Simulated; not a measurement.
# Nd2As3W: what a guessed cell relaxes into

The task: take a trial cell of Nd2As3W to zero force and stress.

Program: an electronic-structure code. Level of theory: DFT PBE, scalar-relativistic, plane waves, PAW; 4f electrons in the core of a trivalent norm-conserving potential. These are calculated values, not measurements.

### 1 The starting structure

It takes space group P6/mmm (No. 191, hexagonal). The conventional cell has a = 4.020 Å, b = 4.020 Å, c = 10.414 Å, α = 90.00°, β = 90.00°, γ = 120.00°. Around Nd (site symmetry 6mm) lie 1 W at 1.90 Å. Around As (site symmetry mmm) lie 4 As at 2.01 Å. Around W (site symmetry 6/mmm) lie 2 Nd at 1.90 Å.

Structure file:

```xyz
6
Lattice="4.0197 0.0000 0.0000 -2.0098 3.4811 0.0000 0.0000 0.0000 10.4139" Properties=species:S:1:pos:R:3 pbc="T T T"
Nd    0.0000    0.0000    3.3105
Nd    0.0000    0.0000    7.1035
As    2.0098    0.0000    0.0000
As   -1.0049    1.7406    0.0000
As    1.0049    1.7406    0.0000
W     0.0000    0.0000    5.2070
```

The cell is invented: random cell by space group and Wyckoff sites (P6/mmm, No. 191). The dimensions are guesses.

### 2 Probe: one point on a coarse mesh

input.yaml

```yaml
crystal:
  lattice:
    - [4.01965317, 0.0, 0.0]
    - [-2.00982658, 3.48112176, 0.0]
    - [0.0, 0.0, 10.41394584]
  atoms:
    - { symbol: Nd, position: [0.0, 0.0, 0.31788686] }
    - { symbol: Nd, position: [0.0, 0.0, 0.68211314] }
    - { symbol: As, position: [0.5, 0.0, 0.0] }
    - { symbol: As, position: [0.0, 0.5, 0.0] }
    - { symbol: As, position: [0.5, 0.5, 0.0] }
    - { symbol: W, position: [0.0, 0.0, 0.5] }
basis:
  ecutwfc: 660
kpoints:
  mp_grid: { grid: [6, 6, 2] }
hamiltonian:
  xc: pbe
  pseudopotentials:
    kind: paw
    paw: { Nd: "pseudopotentials/pbe/nc/lanthanide_3plus/Nd.nc.paw" }
scf:
  occupations: { method: gaussian, width: 0.1 }
  lower_state_search: "off"
output:
  forces: true
  stress: true
  eigenvalues: true
```

Launch:

```console
> dft run input.yaml --threads 1 --pin off --max-ram 2560MiB --backend cpu --events-out ev --progress --plain --runs-dir out
```

Log, cut to the lines that bear on the results:

```text
Warning: RAYON_NUM_THREADS=1 ignored (pool sized by the plan → 1); use --threads N
Nd: read from a norm-conserving record beside PAW files; such a site has no one-centre terms, and under a hybrid no exact exchange with its core (scaled_semilocal), whatever hamiltonian.pseudopotentials.frozen_core_exchange says
[...]
Pseudopotentials: kind: paw
Pseudopotential: Nd, nc, valence charge 11, recommended cutoff 653.07327 eV (normal), <dir>
Pseudopotential: As, paw, valence charge 15, recommended cutoff 420 eV (normal), As.paw
Pseudopotential: W, paw, valence charge 14, recommended cutoff 420 eV (normal), W.paw
Functional definition: PBE
[...]
Crystal: 6 atoms, lattice volume = 145.721 Å³
[...]
SCF converged after 12 iterations
Free energy (F): -27000.620799 eV
[...]
E sigma→0 (E₀):  -27000.604377 eV
Entropy (-TS):   -0.032843 eV (-5.474 meV/atom)
Fermi energy:    12.285596 eV
[...]
--- Forces (eV/Å), atoms counted from 1 ---
  atom   1  Nd     0.00000000     0.00000000   -31.05389111
  atom   2  Nd     0.00000000     0.00000000    31.05389111
  atom   3  As    -0.00000000     0.00000000     0.00000000
  atom   4  As     0.00000000     0.00000000     0.00000000
  atom   5  As     0.00000000     0.00000000     0.00000000
  atom   6  W     -0.00000000     0.00000000     0.00000000
[...]
--- Stress (GPa, compression-positive) ---
       68.015700      -0.000000       0.000000
       -0.000000      68.015700       0.000000
        0.000000       0.000000     125.804114
  P = ⅓ Tr σ = 87.2785 GPa (872.785 kbar)
--- Band table (eV; the first three rows and the last of 14) ---
[...]
```

Wall time 30 s (1 thread of Intel Xeon at 2.50GHz (Skylake/Cascade Lake), shared host); peak memory 0.56 GiB.

From the probe: pressure 87.3 GPa, largest force 31.05 eV/Å, gap on this mesh none (metal). A cheap, loose relaxation comes first.

(Continued in part 2 of 3.)
